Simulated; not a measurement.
# YRe3Pb: from a guess to a relaxed structure

The task: take a trial cell of YRe3Pb to zero force and stress.

Computed with an electronic-structure code (DFT PBE, scalar-relativistic, plane waves, PAW, unless a step's input says otherwise).

## 1. The starting structure

It takes space group Pm-3m (No. 221, cubic). Conventional cell: a = 5.068 Å, b = 5.068 Å, c = 5.068 Å, α = 90.00°, β = 90.00°, γ = 90.00°. Y (site symmetry m-3m) has 6 Re at 2.53 Å as nearest neighbours. Around Re (site symmetry 4/mmm) lie 2 Y at 2.53 Å. Pb (site symmetry m-3m) has 12 Re at 3.58 Å as nearest neighbours.

Structure file:

```xyz
5
Lattice="5.0676 0.0000 0.0000 0.0000 5.0676 0.0000 0.0000 0.0000 5.0676" Properties=species:S:1:pos:R:3 pbc="T T T"
Y     0.0000    0.0000    0.0000
Re    2.5338    0.0000    0.0000
Re    0.0000    2.5338    0.0000
Re    0.0000    0.0000    2.5338
Pb    2.5338    2.5338    2.5338
```

Recipe of the guess: random cell by space group and Wyckoff sites (Pm-3m, No. 221). Lengths come from tabulated atomic sizes and are only a guess.

## 2. Probe: one point on a coarse mesh

input.yaml

```yaml
crystal:
  lattice:
    - [5.0675871, 0.0, 0.0]
    - [0.0, 5.0675871, 0.0]
    - [0.0, 0.0, 5.0675871]
  atoms:
    - { symbol: "Y", position: [0.0, 0.0, 0.0] }
    - { symbol: Re, position: [0.5, 0.0, 0.0] }
    - { symbol: Re, position: [0.0, 0.5, 0.0] }
    - { symbol: Re, position: [0.0, 0.0, 0.5] }
    - { symbol: Pb, position: [0.5, 0.5, 0.5] }
basis:
  ecutwfc: 420
kpoints:
  mp_grid: { grid: [4, 4, 4] }
hamiltonian:
  xc: pbe
scf:
  occupations: { method: gaussian, width: 0.1 }
  lower_state_search: "off"
output:
  forces: true
  stress: true
  eigenvalues: true
```

On the command line:

```sh
$ dft run input.yaml --threads 1 --pin off --max-ram 2048MiB --backend cpu --events-out ev --progress --plain --runs-dir out
```

Output, cut to the lines that bear on the results:

```text
[...]
SCF converged after 7 iterations
Free energy (F): -48344.502500 eV
[...]
E sigma→0 (E₀):  -48344.471598 eV
Entropy (-TS):   -0.061804 eV (-12.361 meV/atom)
Fermi energy:    11.699300 eV
[...]
--- Forces (eV/Å), atoms counted from 1 ---
  atom   1  Y      0.00000000     0.00000000     0.00000000
  atom   2  Re    -0.00000000    -0.00000000     0.00000000
  atom   3  Re     0.00000000     0.00000000    -0.00000000
  atom   4  Re     0.00000000     0.00000000     0.00000000
  atom   5  Pb     0.00000000    -0.00000000    -0.00000000
[...]
--- Stress (GPa, compression-positive) ---
       -6.514914      -0.000000       0.000000
        0.000000      -6.514914       0.000000
       -0.000000      -0.000000      -6.514914
  P = ⅓ Tr σ = -6.5149 GPa (-65.149 kbar)
--- Band table (eV; the first three rows and the last of 10) ---
[...]
```

Run time: 2.6 s. Hardware: 1 thread of Intel Xeon 6975P-C (Granite Rapids), shared host; peak memory 0.47 GiB.

From the probe: pressure -6.5 GPa, largest force 0.00 eV/Å, gap on this mesh none (metal). A cheap, loose relaxation comes first.

## 3. Rough relaxation on the coarse mesh

input.yaml: that of step 2 with these lines changed.

```diff
@@ -24 +24,6 @@
   eigenvalues: true
+relax:
+  adjacent_minimum: "off"
+  f_tol: 0.04
+  max_steps: 70
+  cell: { stress_tol: 0.4 }
```

On the command line:

```sh
$ dft run input.yaml --threads 1 --pin off --max-ram 2048MiB --backend cpu --events-out ev --progress --plain --runs-dir out
```

Output:

```text
Warning: RAYON_NUM_THREADS=1 ignored (pool sized by the plan → 1); use --threads N
Engine: dft, x86_64-unknown-linux-gnu
Pseudopotentials: kind: paw
Pseudopotential: Y, paw, valence charge 11, recommended cutoff 420 eV (normal), Y.paw
Pseudopotential: Re, paw, valence charge 15, recommended cutoff 420 eV (normal), Re.paw
Pseudopotential: Pb, paw, valence charge 14, recommended cutoff 420 eV (normal), Pb.paw
Functional definition: PBE
  parameter kappa = 0.804
  parameter beta = 0.06672455060314922
  exchange = pbe_x(kappa = kappa, mu = beta*pi^2/3)
  correlation = pbe_c(beta = beta)
Crystal: 5 atoms, lattice volume = 130.138 Å³
Basis set: ecut = 420 eV, 2517 PW (Γ), exchange–correlation on 72×72×72 points (8 copies of the dense FFT grid, shifted against one another)
Bands: 42, of which v1, the nominal top of the filled ones, is band 35 counted from 1 (34 counted from 0)
Symmetry: 48 space group operations
Space group: Pm-3m (ITA 221), of the structure as read, at distance tolerance 5.1e-5 Å
k-points: 10 of 64
Non-local potential: Y, projectors of the file, l = 0: 3, l = 1: 2, l = 2: 2, l = 3: 1
Non-local potential: Re, projectors of the file, l = 0: 3, l = 1: 2, l = 2: 2, l = 3: 1
Non-local potential: Pb, projectors of the file, l = 0: 2, l = 1: 2, l = 2: 2, l = 3: 2
PAW form: soft (Blöchl's): semilocal exchange-correlation on the pseudo side does not see the compensation charge
PAW one-centre angular grid: Y, 590 points (default); XC on 64 Gauss nodes
PAW one-centre angular grid: Re, 590 points (default); XC on 64 Gauss nodes
PAW one-centre angular grid: Pb, 590 points (default); XC on 64 Gauss nodes
Initial density: superposition of atomic densities (neutral atoms: chi_scale 0, normalization atom), corrected by the library's trained network
Initial wavefunctions: pseudopotential atomic-orbital guess
Functional: x = pbe(κ = 0.804, μ = 0.2195149727645171), c = pbe(β = 0.06672455060314922)
SCF iter   1: F=—  HF=-48344.530884 eV  |F-HF|=—  |Δ(HF+E_count)|=         —  Δρ=1.23e-2  dr2=1.17e-1  ethr=1.77e-3  ⟨swp⟩=6.1  Hψ=1510  notcnv=0
preconditioner: auto → Kerker (q_TF=auto, 2.460 Å⁻¹)  [metal: Δε(μ)=0.059 eV  Ē_g=8.864 eV  σ=0.100 eV  W_gap=0.33  n_scr=26 (ndim 8)  ℏωp=21.6 eV  f_vac=0.000  D(μ)=13.40/eV (n_scr^D=178)]
SCF iter   2: F=—  HF=-48344.508721 eV  |F-HF|=—  |Δ(HF+E_count)|=   2.22e-2  Δρ=6.71e-3  dr2=3.44e-2  ethr=1.67e-4  ⟨swp⟩=1.1  Hψ=501  notcnv=0
SCF iter   3: F=—  HF=-48344.502303 eV  |F-HF|=—  |Δ(HF+E_count)|=   6.42e-3  Δρ=9.82e-4  dr2=1.15e-3  ethr=4.91e-5  ⟨swp⟩=2.0  Hψ=512  notcnv=0
SCF iter   4: F=—  HF=-48344.502420 eV  |F-HF|=—  |Δ(HF+E_count)|=   1.17e-4  Δρ=2.83e-4  dr2=1.50e-4  ethr=1.65e-6  ⟨swp⟩=2.3  Hψ=556  notcnv=0
SCF iter   5: F=—  HF=-48344.502425 eV  |F-HF|=—  |Δ(HF+E_count)|=   5.17e-6  Δρ=6.65e-5  dr2=1.25e-5  ethr=2.14e-7  ⟨swp⟩=2.0  Hψ=496  notcnv=0
SCF iter   6: F=—  HF=-48344.502500 eV  |F-HF|=—  |Δ(HF+E_count)|=   7.56e-5  Δρ=1.86e-5  dr2=6.60e-7  ethr=1.79e-8  ⟨swp⟩=2.0  Hψ=547  notcnv=0
SCF iter   7: F=-48344.502500 eV  HF=-48344.502500 eV  |F-HF|=2.49e-9  |Δ(HF+E_count)|=   5.46e-8  Δρ=5.36e-6  dr2=5.18e-8  ethr=1.43e-10  ⟨swp⟩=7.9  Hψ=1610  notcnv=0
SCF 1 converged in 7 iterations: F = -48344.502500 eV  dr2 = 5.18e-8
relax step   1: F+E_penalty+E_count = -48344.50250029 eV  Δ(F+E_penalty+E_count) = +0.000e0 eV  max|allowed force component| = 4.323e-29 eV/Å  Δτ_max = 0.0000 Å  P = -6.515 GPa  Ω = 130.138 Å³  (7 SCF iters, dr2 threshold 1.00e-7 eV, accepted)
Crystal: 5 atoms, lattice volume = 114.254 Å³
Basis set: ecut = 420 eV, 2205 PW (Γ), exchange–correlation on 72×72×72 points (8 copies of the dense FFT grid, shifted against one another)
Initial density: handed on by an earlier stage of this run
Initial wavefunctions: those handed on with the density
iter 1 solved again at ethr=9.83e-4 eV; its pass at ethr=3.10e-3 eV (dr2=6.88e-1 eV) is discarded
SCF iter   1: F=—  HF=-48344.948778 eV  |F-HF|=—  |Δ(HF+E_count)|=         —  Δρ=1.26e-2  dr2=6.95e-1  ethr=9.83e-4  ⟨swp⟩=1.0  Hψ=2082  notcnv=0
preconditioner: auto → Kerker (q_TF=auto, 2.514 Å⁻¹)  [metal: Δε(μ)=0.011 eV  Ē_g=9.259 eV  σ=0.100 eV  W_gap=0.06  n_scr=26 (ndim 8)  ℏωp=23.0 eV  f_vac=0.000  D(μ)=14.30/eV (n_scr^D=202)]
SCF iter   2: F=—  HF=-48344.835658 eV  |F-HF|=—  |Δ(HF+E_count)|=   1.13e-1  Δρ=7.91e-3  dr2=2.99e-1  ethr=9.83e-4  ⟨swp⟩=1.8  Hψ=449  notcnv=0
SCF iter   3: F=—  HF=-48344.755434 eV  |F-HF|=—  |Δ(HF+E_count)|=   8.02e-2  Δρ=1.33e-3  dr2=5.14e-3  ethr=4.27e-4  ⟨swp⟩=2.1  Hψ=664  notcnv=0  defer=6
SCF iter   4: F=—  HF=-48344.754598 eV  |F-HF|=—  |Δ(HF+E_count)|=   8.35e-4  Δρ=3.61e-4  dr2=2.18e-4  ethr=7.34e-6  ⟨swp⟩=2.0  Hψ=550  notcnv=0  defer=6
SCF iter   5: F=—  HF=-48344.754587 eV  |F-HF|=—  |Δ(HF+E_count)|=   1.12e-5  Δρ=9.03e-5  dr2=1.12e-5  ethr=3.12e-7  ⟨swp⟩=2.0  Hψ=504  notcnv=0  defer=6
SCF iter   6: F=—  HF=-48344.754589 eV  |F-HF|=—  |Δ(HF+E_count)|=   2.20e-6  Δρ=2.33e-5  dr2=6.88e-7  ethr=1.60e-8  ⟨swp⟩=2.1  Hψ=528  notcnv=0  defer=6
SCF iter   7: F=-48344.754590 eV  HF=-48344.754590 eV  |F-HF|=1.45e-8  |Δ(HF+E_count)|=   1.30e-7  Δρ=6.39e-6  dr2=6.51e-8  ethr=7.14e-10  ⟨swp⟩=8.3  Hψ=1586  notcnv=0
SCF 2 converged in 7 iterations: F = -48344.754590 eV  dr2 = 6.51e-8
relax step   2: F+E_penalty+E_count = -48344.75458960 eV  Δ(F+E_penalty+E_count) = -2.521e-1 eV  max|allowed force component| = 1.381e-29 eV/Å  Δτ_max = 0.0000 Å  P = +2.742 GPa  Ω = 114.254 Å³  energy of the carried Pulay correction = +5.056e-3 eV  (7 SCF iters, dr2 threshold 5.00e-7 eV, accepted)
Crystal: 5 atoms, lattice volume = 118.539 Å³
Basis set: ecut = 420 eV, 2325 PW (Γ), exchange–correlation on 72×72×72 points (8 copies of the dense FFT grid, shifted against one another)
iter 1 solved again at ethr=1.00e-4 eV; its pass at ethr=3.10e-3 eV (dr2=7.02e-2 eV) is discarded
SCF iter   1: F=—  HF=-48344.801067 eV  |F-HF|=—  |Δ(HF+E_count)|=         —  Δρ=3.90e-3  dr2=7.05e-2  ethr=1.00e-4  ⟨swp⟩=1.0  Hψ=2025  notcnv=0
preconditioner: auto → Kerker (q_TF=auto, 2.499 Å⁻¹)  [metal: Δε(μ)=0.046 eV  Ē_g=9.169 eV  σ=0.100 eV  W_gap=0.26  n_scr=26 (ndim 8)  ℏωp=22.6 eV  f_vac=0.000  D(μ)=14.33/eV (n_scr^D=202)]
SCF iter   2: F=—  HF=-48344.789638 eV  |F-HF|=—  |Δ(HF+E_count)|=   1.14e-2  Δρ=2.42e-3  dr2=3.03e-2  ethr=1.00e-4  ⟨swp⟩=1.1  Hψ=423  notcnv=0
SCF iter   3: F=—  HF=-48344.781491 eV  |F-HF|=—  |Δ(HF+E_count)|=   8.15e-3  Δρ=4.02e-4  dr2=6.11e-4  ethr=4.33e-5  ⟨swp⟩=2.0  Hψ=537  notcnv=0
SCF iter   4: F=—  HF=-48344.781378 eV  |F-HF|=—  |Δ(HF+E_count)|=   1.14e-4  Δρ=1.29e-4  dr2=2.26e-5  ethr=8.73e-7  ⟨swp⟩=2.1  Hψ=560  notcnv=0
SCF iter   5: F=—  HF=-48344.781407 eV  |F-HF|=—  |Δ(HF+E_count)|=   2.90e-5  Δρ=2.74e-5  dr2=1.32e-6  ethr=3.22e-8  ⟨swp⟩=2.1  Hψ=506  notcnv=0
SCF iter   6: F=-48344.781407 eV  HF=-48344.781407 eV  |F-HF|=7.55e-9  |Δ(HF+E_count)|=   2.70e-7  Δρ=6.77e-6  dr2=7.57e-8  ethr=7.14e-10  ⟨swp⟩=6.4  Hψ=1602  notcnv=0
SCF 3 converged in 6 iterations: F = -48344.781407 eV  dr2 = 7.57e-8
relax step   3: F+E_penalty+E_count = -48344.78140702 eV  Δ(F+E_penalty+E_count) = -2.682e-2 eV  max|allowed force component| = 2.712e-28 eV/Å  Δτ_max = 0.0000 Å  P = -0.513 GPa  Ω = 118.539 Å³  energy of the carried Pulay correction = +3.629e-3 eV  (6 SCF iters, dr2 threshold 5.00e-7 eV, accepted)
Crystal: 5 atoms, lattice volume = 117.842 Å³
iter 1 solved again at ethr=2.26e-6 eV; its pass at ethr=3.10e-3 eV (dr2=1.58e-3 eV) is discarded
SCF iter   1: F=—  HF=-48344.783282 eV  |F-HF|=—  |Δ(HF+E_count)|=         —  Δρ=6.03e-4  dr2=1.69e-3  ethr=2.26e-6  ⟨swp⟩=3.1  Hψ=1772  notcnv=0
preconditioner: auto → Kerker (q_TF=auto, 2.501 Å⁻¹)  [metal: Δε(μ)=0.027 eV  Ē_g=9.168 eV  σ=0.100 eV  W_gap=0.15  n_scr=26 (ndim 8)  ℏωp=22.7 eV  f_vac=0.000  D(μ)=14.31/eV (n_scr^D=202)]
SCF iter   2: F=—  HF=-48344.783003 eV  |F-HF|=—  |Δ(HF+E_count)|=   2.79e-4  Δρ=3.74e-4  dr2=6.96e-4  ethr=2.26e-6  ⟨swp⟩=1.4  Hψ=429  notcnv=0
SCF iter   3: F=—  HF=-48344.782813 eV  |F-HF|=—  |Δ(HF+E_count)|=   1.90e-4  Δρ=7.25e-5  dr2=2.24e-5  ethr=9.95e-7  ⟨swp⟩=2.0  Hψ=535  notcnv=0
SCF iter   4: F=—  HF=-48344.782822 eV  |F-HF|=—  |Δ(HF+E_count)|=   8.77e-6  Δρ=2.10e-5  dr2=5.59e-7  ethr=3.19e-8  ⟨swp⟩=2.0  Hψ=549  notcnv=0
iter 5 did not close the SCF: its close was put off for the readings that it lacked (scf_convergence_deferred on its scf_iter line)
SCF iter   5: F=-48344.782822 eV  HF=-48344.782822 eV  |F-HF|=4.37e-11  |Δ(HF+E_count)|=   2.98e-8  Δρ=6.32e-6  dr2=6.34e-8  ethr=7.99e-10  ⟨swp⟩=2.4  Hψ=556  notcnv=0
SCF iter   6: F=-48344.782822 eV  HF=-48344.782822 eV  |F-HF|=6.84e-10  |Δ(HF+E_count)|=   6.27e-9  Δρ=1.77e-6  dr2=4.33e-9  ethr=9.05e-11  ⟨swp⟩=2.2  Hψ=1236  notcnv=0
SCF 4 converged in 6 iterations: F = -48344.782822 eV  dr2 = 4.33e-9
relax step   4: F+E_penalty+E_count = -48344.78282177 eV  Δ(F+E_penalty+E_count) = -1.415e-3 eV  max|allowed force component| = 3.879e-29 eV/Å  Δτ_max = 0.0000 Å  P = -0.030 GPa  Ω = 117.842 Å³  energy of the carried Pulay correction = +3.857e-3 eV  (6 SCF iters, dr2 threshold 5.00e-7 eV, accepted)
Initial wavefunctions: pseudopotential atomic-orbital guess (no wavefunctions were taken with the density)
iter 1 solved again at ethr=1.59e-7 eV; its pass at ethr=3.10e-3 eV (dr2=1.11e-4 eV) is discarded
SCF iter   1: F=—  HF=-48344.778910 eV  |F-HF|=—  |Δ(HF+E_count)|=         —  Δρ=2.49e-4  dr2=1.02e-5  ethr=1.59e-7  ⟨swp⟩=3.1  Hψ=2697  notcnv=0
preconditioner: auto → Kerker (q_TF=auto, 2.501 Å⁻¹)  [metal: Δε(μ)=0.029 eV  Ē_g=9.170 eV  σ=0.100 eV  W_gap=0.16  n_scr=26 (ndim 8)  ℏωp=22.7 eV  f_vac=0.000  D(μ)=14.32/eV (n_scr^D=202)]
SCF iter   2: F=—  HF=-48344.778929 eV  |F-HF|=—  |Δ(HF+E_count)|=   1.90e-5  Δρ=1.28e-4  dr2=2.52e-6  ethr=1.46e-8  ⟨swp⟩=2.0  Hψ=725  notcnv=0
SCF iter   3: F=—  HF=-48344.778930 eV  |F-HF|=—  |Δ(HF+E_count)|=   1.61e-6  Δρ=7.65e-6  dr2=2.23e-8  ethr=3.60e-9  ⟨swp⟩=2.0  Hψ=701  notcnv=0
iter 4 did not close the SCF: its close was put off for the readings that it lacked (scf_convergence_deferred on its scf_iter line)
SCF iter   4: F=-48344.778930 eV  HF=-48344.778930 eV  |F-HF|=6.33e-10  |Δ(HF+E_count)|=   1.06e-8  Δρ=9.02e-7  dr2=1.06e-9  ethr=3.19e-11  ⟨swp⟩=2.0  Hψ=562  notcnv=0
iter 5 did not close the SCF: its close was put off for the readings that it lacked (scf_convergence_deferred on its scf_iter line)
SCF iter   5: F=-48344.778930 eV  HF=-48344.778930 eV  |F-HF|=1.46e-11  |Δ(HF+E_count)|=  5.82e-11  Δρ=2.19e-7  dr2=3.74e-11  ethr=1.52e-12  ⟨swp⟩=2.0  Hψ=600  notcnv=0
SCF iter   6: F=-48344.778930 eV  HF=-48344.778930 eV  |F-HF|=1.46e-11  |Δ(HF+E_count)|=  1.46e-11  Δρ=6.12e-8  dr2=5.34e-12  ethr=1.00e-12  ⟨swp⟩=2.0  Hψ=899  notcnv=0
SCF 5 converged in 6 iterations: F = -48344.778930 eV  dr2 = 5.34e-12
relax step   5: F+E_penalty+E_count = -48344.77893031 eV  Δ(F+E_penalty+E_count) = +3.891e-3 eV  max|allowed force component| = 4.301e-29 eV/Å  Δτ_max = 0.0000 Å  P = -0.035 GPa  Ω = 117.842 Å³  stress off target by 3.48e-2 GPa  SCF on the basis re-selected at this cell (its energy is not comparable with the rows above)  (6 SCF iters)
basis re-selected at this cell: Δ(F+E_penalty+E_count) = +3.891e-3 eV, ΔP = -0.005 GPa vs the last step (what re-selecting the basis moved, of the pressure what is left beyond the Pulay correction that the steps carried, after the strain that the cell walked since its last selection, with what the two solves' SCF thresholds leave and, on support functions, any second-order correction that the steps lacked; it is no measure of the basis error at this ecutwfc). This SCF's stress stands 3.48e-2 GPa from its target on what of the cell is left free (relax.cell.stress_tol is 4.00e-1 GPa) and its largest allowed force component is 4.30e-29 eV/Å (relax.f_tol is 4.00e-2 eV/Å): within both
SCF converged after 6 iterations
Free energy (F): -48344.778930 eV
Harris-Foulkes:  -48344.778930 eV  (|F-HF|=1.46e-11)
Internal energy: -48344.707331 eV  (E = F + TS)
E sigma→0 (E₀):  -48344.743131 eV
Entropy (-TS):   -0.071600 eV (-14.320 meV/atom)
Fermi energy:    13.345846 eV
--- Per-component energies (eV) ---
  E_band       = -725.250873
  E_kinetic    = 2212.196377
  E_local      = -5444.459151  (includes V_loc(G=0)·N_el)
  E_nonlocal   = 568.259299
  E_hartree    = 1995.940874
  E_xc         = -1594.965143
  E_vxc        = -1230.175920  (∫ρ·V_xc dr)
  E_paw        = -39213.356810  (= ΣΔE_a)
  E_vpaw       = -822.952975  (= ΣTr[D̂ρ^β])
  E_aug_tail   = -0.000178  (compensation charges beyond the density's cutoff)
  E_ewald      = -6868.322598
  E_smearing   = -0.071600  (= −TS)
  E_closure    = -0.000000  (closes the sum)
  Σ components = -48344.778930   (vs F -48344.778930, Δ=0.00e0)
--- Forces (eV/Å), atoms counted from 1 ---
  atom   1  Y      0.00000000     0.00000000    -0.00000000
  atom   2  Re    -0.00000000     0.00000000     0.00000000
  atom   3  Re    -0.00000000     0.00000000    -0.00000000
  atom   4  Re     0.00000000    -0.00000000     0.00000000
  atom   5  Pb    -0.00000000    -0.00000000    -0.00000000
  max |Σ_I F_I| component: 7.95e-29 eV/Å
--- Stress (GPa, compression-positive) ---
       -0.034790       0.000000      -0.000000
        0.000000      -0.034790      -0.000000
       -0.000000      -0.000000      -0.034790
  P = ⅓ Tr σ = -0.0348 GPa (-0.348 kbar)
--- Band table (eV; the first three rows and the last of 10) ---
  k-point 0: bands = ["-66.3342", "-66.3295", "-66.3295", "-28.4234", "-28.4234", "-28.4234", "-28.2057", "-28.2057", "-28.2057", "-28.2043", "-28.2043", "-28.2043", "-27.0846", "-7.3370", "-7.3370", "-7.3370", "-2.8432", "-2.8432", "-2.8428", "-2.8428", "-2.8428", "4.6361", "9.5968", "9.5968", "9.5968", "10.1376", "10.1376", "10.2554", "11.3719", "11.3719", "13.0487", "13.1798", "13.1798", "13.1798", "13.2835", "13.2835", "13.2835", "14.4336", "14.4336", "14.4336", "14.5766", "15.8645"]
  k-point 1: bands = ["-66.3336", "-66.3301", "-66.3295", "-28.5536", "-28.4212", "-28.4212", "-28.2126", "-28.2072", "-28.2072", "-28.2049", "-28.2049", "-28.2044", "-26.9079", "-7.5746", "-7.3463", "-7.3463", "-2.8424", "-2.8417", "-2.8417", "-2.8416", "-2.8371", "4.9389", "9.3861", "9.6512", "9.9120", "9.9120", "10.2546", "11.1634", "11.2111", "11.6440", "12.3999", "12.3999", "12.7449", "13.0323", "13.4684", "13.4684", "13.8210", "14.0996", "14.4345", "15.0861", "15.0861", "15.6245"]
  k-point 2: bands = ["-66.3327", "-66.3311", "-66.3295", "-28.6636", "-28.4190", "-28.4190", "-28.2153", "-28.2092", "-28.2092", "-28.2049", "-28.2049", "-28.2045", "-26.7552", "-7.8030", "-7.3556", "-7.3556", "-2.8420", "-2.8407", "-2.8407", "-2.8400", "-2.8310", "5.3431", "8.4328", "9.7092", "10.2923", "10.2923", "10.3563", "11.2027", "12.2450", "12.3220", "12.3606", "12.3606", "12.6999", "12.6999", "12.8847", "12.9376", "13.2189", "14.2933", "14.4354", "15.4919", "16.5106", "16.5106"]
  k-point 9: bands = ["-66.3311", "-66.3311", "-66.3311", "-29.0774", "-28.3547", "-28.3547", "-28.2387", "-28.2387", "-28.2387", "-28.1803", "-28.1803", "-28.1803", "-26.3005", "-7.8397", "-7.8397", "-7.8397", "-2.8480", "-2.8480", "-2.8480", "-2.8254", "-2.8254", "5.6595", "10.7582", "10.7582", "10.7582", "11.3405", "11.3405", "11.3405", "12.0745", "12.0745", "12.0745", "13.2251", "13.6223", "13.6223", "13.8098", "13.8098", "13.8098", "14.3354", "14.3354", "14.3354", "14.7805", "15.6995"]
--- Relaxed structure (4 steps of the walk, 4 accepted, 1 SCFs on fresh bases) ---
  F+E_penalty+E_count = -48344.77893031 eV   max|allowed force component| = 4.301e-29 eV/Å   (the final SCF, on the basis selected at the relaxed cell)
  cell:  # Å, volume = 117.8424 Å³
    - [4.902682903292361, 2.2469182684517753e-34, 5.135813185032629e-34]
    - [6.098778157226247e-34, 4.902682903292361, -5.617295671129437e-35]
    - [2.5679065925163143e-34, -5.617295671129437e-35, 4.902682903292361]
  atoms:
    - { symbol: Y, position: [7.600974216527107e-36, -4.4734900336827134e-36, -1.1876522213572583e-36] }
    - { symbol: Re, position: [0.5, -2.889953738461642e-36, 1.9794203689423008e-36] }
    - { symbol: Re, position: [1.3935119397239277e-35, 0.5, 1.9794203689394215e-36] }
    - { symbol: Re, position: [1.3935119397272408e-35, 1.8606551468681605e-36, 0.5] }
    - { symbol: Pb, position: [0.5, 0.5, 0.5] }
```

Wall time 9.7 s (1 thread of Intel Xeon 6975P-C (Granite Rapids), shared host); peak memory 0.49 GiB.

Step by step:

```
step  E - E(step 1) (eV/cell)  largest force component (eV/Å)  pressure (GPa)  volume (Å³)
   1                   0.0000                          0.0000           -6.51       130.14
   2                  -0.2521                          0.0000            2.74       114.25
   3                  -0.2789                          0.0000           -0.51       118.54
   4                  -0.2803                          0.0000           -0.03       117.84
   5                  -0.2764                          0.0000           -0.03       117.84
```

Step 1 is the start. Step 5 repeats the geometry before it on a plane-wave basis chosen anew for that cell, so its energy need not be comparable with the rows above.

|  | before | after | change |
| --- | --- | --- | --- |
| a (Å) | 5.068 | 4.903 | -3.3 % |
| b (Å) | 5.068 | 4.903 | -3.3 % |
| c (Å) | 5.068 | 4.903 | -3.3 % |
| volume (Å³/atom) | 26.03 | 23.57 | -9.4 % |
| shortest distance (Å) | 2.534 | 2.451 | -3.3 % |
| space group (0.01 Å) | Pm-3m | Pm-3m | same |

The run keeps the 48 symmetry operations of the start, so it could not have lowered the symmetry.

(Part 1 of 2 ends here.)
